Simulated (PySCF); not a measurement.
**C5H8ClFO: runs on many settings**

Which settings matter for C5H8ClFO (`F[C@@H]1COC[C@@H](Cl)C1`)?

The runs use PySCF 2.14.0, with density-fitted response routines of our own; the level of theory stands in each step. All values are computed, except where a source is named. Atoms count from 0, in the outputs and in this text.

1 further run of the same task is left out (for a known fault of the program). Runs told in other sessions of the task aren't counted.

## Step 1: Starting geometry

16 atoms, charge 0, multiplicity 1; geometry from: GFN2-xTB.

Bonds of the start (Å): F0–C1 1.38, C1–C2 1.53, C2–O3 1.40, O3–C4 1.41, C4–C5 1.53, C5–Cl6 1.78, C5–C7 1.52, C7–C1 1.53, C1–H8 1.10, C2–H9 1.09, C2–H10 1.10, C4–H11 1.09, C4–H12 1.10, C5–H13 1.09, C7–H14 1.09, C7–H15 1.09.

## Step 2: Shielding tensors: PBE0/pcSseg-1

What the job is given:

```
{"job": {"kind": "nmr", "xc": "PBE0", "basis": "pcSseg-1"}, "charge": 0, "multiplicity": 1}
F     -1.565858     1.090770     1.178559
C     -1.323456     0.411468     0.001971
C     -1.106842    -1.075098     0.305704
O      0.095806    -1.327029     0.986693
C      1.223421    -0.860150     0.288099
C      1.147560     0.656494     0.111412
Cl     2.603431     1.230882    -0.740552
C     -0.100006     1.020110    -0.684511
H     -2.225523     0.543965    -0.609045
H     -1.899852    -1.440800     0.960801
H     -1.133809    -1.625550    -0.648019
H      2.089866    -1.141441     0.888807
H      1.296177    -1.342492    -0.699162
H      1.130089     1.144221     1.089255
H     -0.212958     2.103751    -0.744045
H     -0.025645     0.619844    -1.697377
```

With the program's defaults for keys left out, this is: GIAO PBE0/pcSseg-1 NMR shielding, non-relativistic, gas phase.

Command:

```
$ OMP_NUM_THREADS=1 python probes_run.py task.json out
```

One launch serves the whole session: the jobs run in the order shown.

Output:

```text
coarse grid: 14192 points
cycle   1  E = -829.8414001562  dE =  1.093e+00  |g| = 6.915e-01  |ddm| = 3.516e+00
cycle   2  E = -829.7475897386  dE =  9.381e-02  |g| = 1.032e+00  |ddm| = 1.405e+00
cycle   3  E = -829.9259028829  dE = -1.783e-01  |g| = 8.191e-02  |ddm| = 9.128e-01
cycle   4  E = -829.9270851461  dE = -1.182e-03  |g| = 3.290e-02  |ddm| = 8.966e-02
cycle   5  E = -829.9272921413  dE = -2.070e-04  |g| = 8.179e-03  |ddm| = 2.969e-02
cycle   6  E = -829.9273025529  dE = -1.041e-05  |g| = 2.808e-03  |ddm| = 7.526e-03
cycle   7  E = -829.9273037380  dE = -1.185e-06  |g| = 6.060e-04  |ddm| = 2.440e-03
final grid: 133576 points
cycle   8  E = -829.9927157489  dE = -4.270e-05  |g| = 1.225e-02  |ddm| = 2.696e-02
cycle   9  E = -829.9926830050  dE =  3.274e-05  |g| = 1.823e-02  |ddm| = 2.039e-02
cycle  10  E = -829.9927439830  dE = -6.098e-05  |g| = 1.297e-03  |ddm| = 1.292e-02
cycle  11  E = -829.9927442871  dE = -3.041e-07  |g| = 3.031e-04  |ddm| = 1.481e-03
cycle  12  E = -829.9927443053  dE = -1.820e-08  |g| = 7.787e-05  |ddm| = 3.420e-04
cycle  13  E = -829.9927443064  dE = -1.104e-09  |g| = 3.198e-05  |ddm| = 1.115e-04
cycle  14  E = -829.9927443066  dE = -1.867e-10  |g| = 5.901e-06  |ddm| = 2.762e-05
converged SCF energy = -829.9927443066

GIAO shielding tensors (ppm)
atom      isotropic    diamagn.    paramagn.     s11        s22        s33       span
  0 F      386.953     474.852     -87.899    323.337    413.094    424.429    101.093
  1 C       95.596     243.817    -148.221     65.307     80.112    141.369     76.061
  2 C      113.818     244.134    -130.316     92.886    106.555    142.013     49.127
  3 O      291.482     394.258    -102.777    255.744    292.596    326.105     70.361
  4 C      110.153     243.777    -133.624     82.686     97.478    150.294     67.607
  5 C      131.175     246.007    -114.831    102.449    122.935    168.141     65.692
  6 Cl     815.618    1145.754    -330.136    640.995    731.038   1074.821    433.826
  7 C      143.408     248.104    -104.696    127.714    143.157    159.352     31.638
  8 H       27.034      29.401      -2.367     23.274     26.865     30.962      7.687
  9 H       27.374      27.715      -0.341     23.247     25.885     32.990      9.743
 10 H       28.345      29.147      -0.802     24.276     27.211     33.548      9.272
 11 H       27.431      28.315      -0.884     22.473     28.334     31.486      9.013
 12 H       28.511      29.075      -0.564     23.910     29.778     31.845      7.935
 13 H       27.477      29.541      -2.064     22.378     28.514     31.538      9.160
 14 H       29.036      29.516      -0.480     24.815     28.244     34.048      9.233
 15 H       30.227      30.356      -0.129     27.189     29.516     33.975      6.786
```

It took 35 s on 1 thread of Intel Xeon Platinum 8488C, shared host; peak memory 0.82 GiB.

The references, computed at this level on geometries of the same kind, shield at (ppm): ¹H TMS 31.72, ¹³C TMS 186.9, ¹⁹F CFCl3 170.9, ¹⁷O H2O 336.1, ³⁵Cl HCl 950. Their shielding less the atom's gives the shift. The references are single molecules in the gas phase, so shifts against H2O, NH3, PH3, H3PO4 or CFCl3 are not on the usual liquid scales and can be off by tens of ppm.

| atoms | environment | σ (ppm) | δ (ppm) | δ scaled to CDCl3 |
| --- | --- | --- | --- | --- |
| C1 | sp3 CH bonded to F | 95.6 | 91.3 | 87.2 |
| C4 | sp3 CH2 bonded to O | 110.2 | 76.8 | 73.0 |
| C2 | sp3 CH2 bonded to O | 113.8 | 73.1 | 69.4 |
| C5 | sp3 CH bonded to Cl | 131.2 | 55.7 | 52.5 |
| C7 | sp3 CH2 in a ring | 143.4 | 43.5 | 40.6 |
| H8 | hydrogen on an sp3 CH bonded to F | 27.03 | 4.68 | 4.52 |
| H9 | hydrogen on an sp3 CH2 bonded to O | 27.37 | 4.34 | 4.20 |
| H11 | hydrogen on an sp3 CH2 bonded to O | 27.43 | 4.29 | 4.15 |
| H13 | hydrogen on an sp3 CH bonded to Cl | 27.48 | 4.24 | 4.10 |
| H10 | hydrogen on an sp3 CH2 bonded to O | 28.34 | 3.37 | 3.28 |
| H12 | hydrogen on an sp3 CH2 bonded to O | 28.51 | 3.21 | 3.13 |
| H14 | hydrogen on an sp3 CH2 in a ring | 29.04 | 2.68 | 2.63 |
| H15 | hydrogen on an sp3 CH2 in a ring | 30.23 | 1.49 | 1.51 |
| F0 | fluorine on an sp3 carbon | 387.0 | -216.0 | – |
| O3 | ether oxygen | 291.5 | 44.6 | – |
| Cl6 | chlorine bonded to C | 816 | 134 | – |

The scaled column applies a straight-line fit of computed shieldings to shifts measured in CDCl3, with any fitted terms for Cl, Br or S neighbours; 19F shifts take a fit of their own (root-mean-square error 0.16 ppm for H, 1.9 ppm for C).

Charges from the same density, by scheme (e):

| atoms | Mulliken | IAO | Hirshfeld | ESP fit |
| --- | --- | --- | --- | --- |
| F0 | -0.33 | -0.33 | -0.12 | -0.26 |
| C1 | 0.12 | 0.16 | 0.06 | 0.37 |
| C2 | 0.10 | -0.07 | -0.01 | -0.12 |
| O3 | -0.50 | -0.38 | -0.14 | -0.27 |
| C4 | 0.14 | -0.06 | -0.01 | -0.11 |
| C5 | -0.30 | -0.11 | 0.00 | -0.10 |
| Cl6 | -0.11 | -0.12 | -0.06 | -0.16 |
| C7 | -0.16 | -0.28 | -0.09 | -0.30 |

Mayer bond orders: F0–C1 0.86, C1–C2 0.98, C2–O3 0.95, O3–C4 0.94, C4–C5 0.97, C5–Cl6 1.01, C5–C7 0.96, C7–C1 1.02.

Ring of atoms C1, C2, O3, C4, C5, C7: NICS(0) -2.0, NICS(1) -1.9, NICS(1)zz 2.7 ppm (means of both faces). The ring holds saturated atoms, so no π current runs round it: these values come from its σ bonds, any local π bonds and neighbouring rings, and say nothing of aromaticity.

The fields below are evaluated on a grid from the run's orbitals.

Frontier orbitals at PBE0/pcSseg-1, with the share of their density that lies nearest to each atom:

| orbital | energy (eV) | lies on |
| --- | --- | --- |
| HOMO | -7.78 | O3 49 %; Cl6 9 %; C1, C5 about 7 % each |
| LUMO | 0.60 | Cl6 27 %; C5 19 %; H8, H15 about 7 % each |

ELF in a plane through or near 6 of the atoms.

Ten even steps from ' ' (0.00) to '@' (1.00):
```
                                                        
                                                        
                                                        
                      ::++##++                          
          ::----..    @@@@@@@@++                        
        ::++****==    %%@@@@@@++      ::..              
      ::**%%@@%%##::  ++%%@@%%==::==%%@@%%**            
    ..--##%%====##==::****..==%%**##@@@@@@%%..          
    ::++%%**++++++%%++%%@@++##%%--==%%@@%%++            
    ::++%%%%**++####::++##====**++==**==..              
    ..--**%%##**::==%%%%**..  ++%%%%**::                
      ..--==::    --++====--::==::**++####++..          
                ++##--**::##**##**::%%@@@@@@--          
              ==@@@@%%====**%%##==--**@@@@%%::          
              ==%%%%++....==%%**--    ::--..            
                --==..    ::++==::                      
                                                        
                                                        
                                                        
                                                        
```
The map spans 10.9 Å across and 9.7 Å up, centred on the molecule. Atoms in the plane (x, y in Å): C1 (1.2, 0.6), C2 (1.3, -0.9), C4 (-1.0, -1.1), Cl6 (-2.8, 0.8), C7 (-0.1, 1.2), H14 (-0.2, 2.2).

On the surface of density 0.002 e/bohr³ the electrostatic potential runs from -1.22 V near O3 to 1.24 V near H8.

## Step 3: TDDFT and polarisability: PBE0/def2-SVPD

The job, as its differences from that of step 2:

```diff
@@ -1,2 +1,2 @@
-{"job": {"kind": "nmr", "xc": "PBE0", "basis": "pcSseg-1"}, "charge": 0, "multiplicity": 1}
+{"job": {"kind": "uv", "xc": "PBE0", "basis": "def2-SVPD", "nstates": 6, "ntriplets": 2}, "charge": 0, "multiplicity": 1}
 F     -1.565858     1.090770     1.178559
```

With the program's defaults for keys left out, this is: TDDFT PBE0/def2-SVPD, vertical, gas phase, core orbitals frozen in the response.

Output:

```text
coarse grid: 14192 points
cycle   1  E = -829.4848433951  dE =  1.018e+00  |g| = 6.418e-01  |ddm| = 5.995e+00
cycle   2  E = -829.3901234161  dE =  9.472e-02  |g| = 9.819e-01  |ddm| = 2.157e+00
cycle   3  E = -829.5628342468  dE = -1.727e-01  |g| = 7.890e-02  |ddm| = 1.261e+00
cycle   4  E = -829.5639511089  dE = -1.117e-03  |g| = 3.093e-02  |ddm| = 1.536e-01
cycle   5  E = -829.5641514581  dE = -2.003e-04  |g| = 8.638e-03  |ddm| = 5.871e-02
cycle   6  E = -829.5641642381  dE = -1.278e-05  |g| = 2.751e-03  |ddm| = 1.500e-02
cycle   7  E = -829.5641656205  dE = -1.382e-06  |g| = 5.304e-04  |ddm| = 3.957e-03
final grid: 133576 points
cycle   8  E = -829.6689023794  dE = -4.071e-05  |g| = 1.152e-02  |ddm| = 1.333e-01
cycle   9  E = -829.6688702182  dE =  3.216e-05  |g| = 1.750e-02  |ddm| = 3.938e-02
cycle  10  E = -829.6689289328  dE = -5.871e-05  |g| = 1.137e-03  |ddm| = 2.312e-02
cycle  11  E = -829.6689292275  dE = -2.947e-07  |g| = 2.415e-04  |ddm| = 2.130e-03
cycle  12  E = -829.6689292388  dE = -1.134e-08  |g| = 8.461e-05  |ddm| = 6.183e-04
cycle  13  E = -829.6689292403  dE = -1.460e-09  |g| = 3.227e-05  |ddm| = 1.902e-04
cycle  14  E = -829.6689292405  dE = -2.001e-10  |g| = 6.065e-06  |ddm| = 5.265e-05
converged SCF energy = -829.6689292405

Static polarisability (au): isotropic 76.173, principal 65.762 71.790 90.969

Singlet excitations
state   eV       nm        f      main configurations
  1   6.8644    180.6   0.00808   H->L 0.93
  2   7.3924    167.7   0.00191   H-1->L 0.79, H-1->L+1 0.15
  3   7.4970    165.4   0.02238   H->L+1 0.52, H-2->L 0.33
  4   7.7647    159.7   0.03324   H-2->L 0.44, H->L+1 0.41
  5   7.8718    157.5   0.02140   H->L+2 0.92
  6   8.1113    152.9   0.00821   H->L+3 0.88

Triplet excitations (Tamm-Dancoff, eV): 6.4659 6.7216
```

It took 50 s on 1 thread of Intel Xeon Platinum 8488C, shared host; peak memory 0.96 GiB.

The orbitals next to the gap, with their largest atomic shares:

| orbital | eV | atoms |
| --- | --- | --- |
| HOMO−3 | -9.34 | O3 28 %, Cl6 13 %, C2 11 % |
| HOMO−2 | -8.82 | Cl6 58 %, O3 16 %, C5 7 % |
| HOMO−1 | -8.62 | Cl6 66 %, C5 11 %, C7 7 % |
| HOMO | -7.87 | O3 46 %, Cl6 10 %, C4 8 % |
| LUMO | 0.21 | Cl6 26 %, C5 12 %, C1 9 % |
| LUMO+1 | 0.84 | Cl6 42 %, C5 12 %, H10 7 % |
| LUMO+2 | 1.11 | Cl6 25 %, H13 13 %, C5 9 % |

With each of the 6 states as a Gaussian band of 0.4 eV half-width at 1/e, the curve within the window shown has maxima at 160 nm (ε 2,900) L/(mol cm). Beyond the last state computed it falls off for lack of states. The curve at chosen wavelengths:

```tsv
nm	ε (L/mol/cm)
147	434
149	788
151	1266
153	1814
155	2339
157	2732
159	2916
161	2868
163	2624
165	2252
167	1832
169	1432
171	1094
173	839
175	661
177	543
179	464
181	402
183	345
185	289
187	232
189	178
191	130
193	91
195	61
197	39
```

Leading natural transition orbitals of singlet state 4: the hole lies on O3 47 %; Cl6 21 %; H10, H12 about 7 % each; the particle on Cl6 44 %; C5 24 %; H13 7 %.

Leading natural transition orbitals of singlet state 1: the hole lies on O3 43 %; Cl6 15 %; C5 8 %; the particle on Cl6 26 %; C5 16 %; 4 H atoms about 6 % each.

Ground-state properties from the same run:

| property | computed |
| --- | --- |
| dipole moment (D) | 2.36 |
| polarisability (Å³) | 11.29 |
| HOMO–LUMO gap (eV) | 8.08 |
| −ε(HOMO) (eV) | 7.87 |

[end of part 1 of 2]
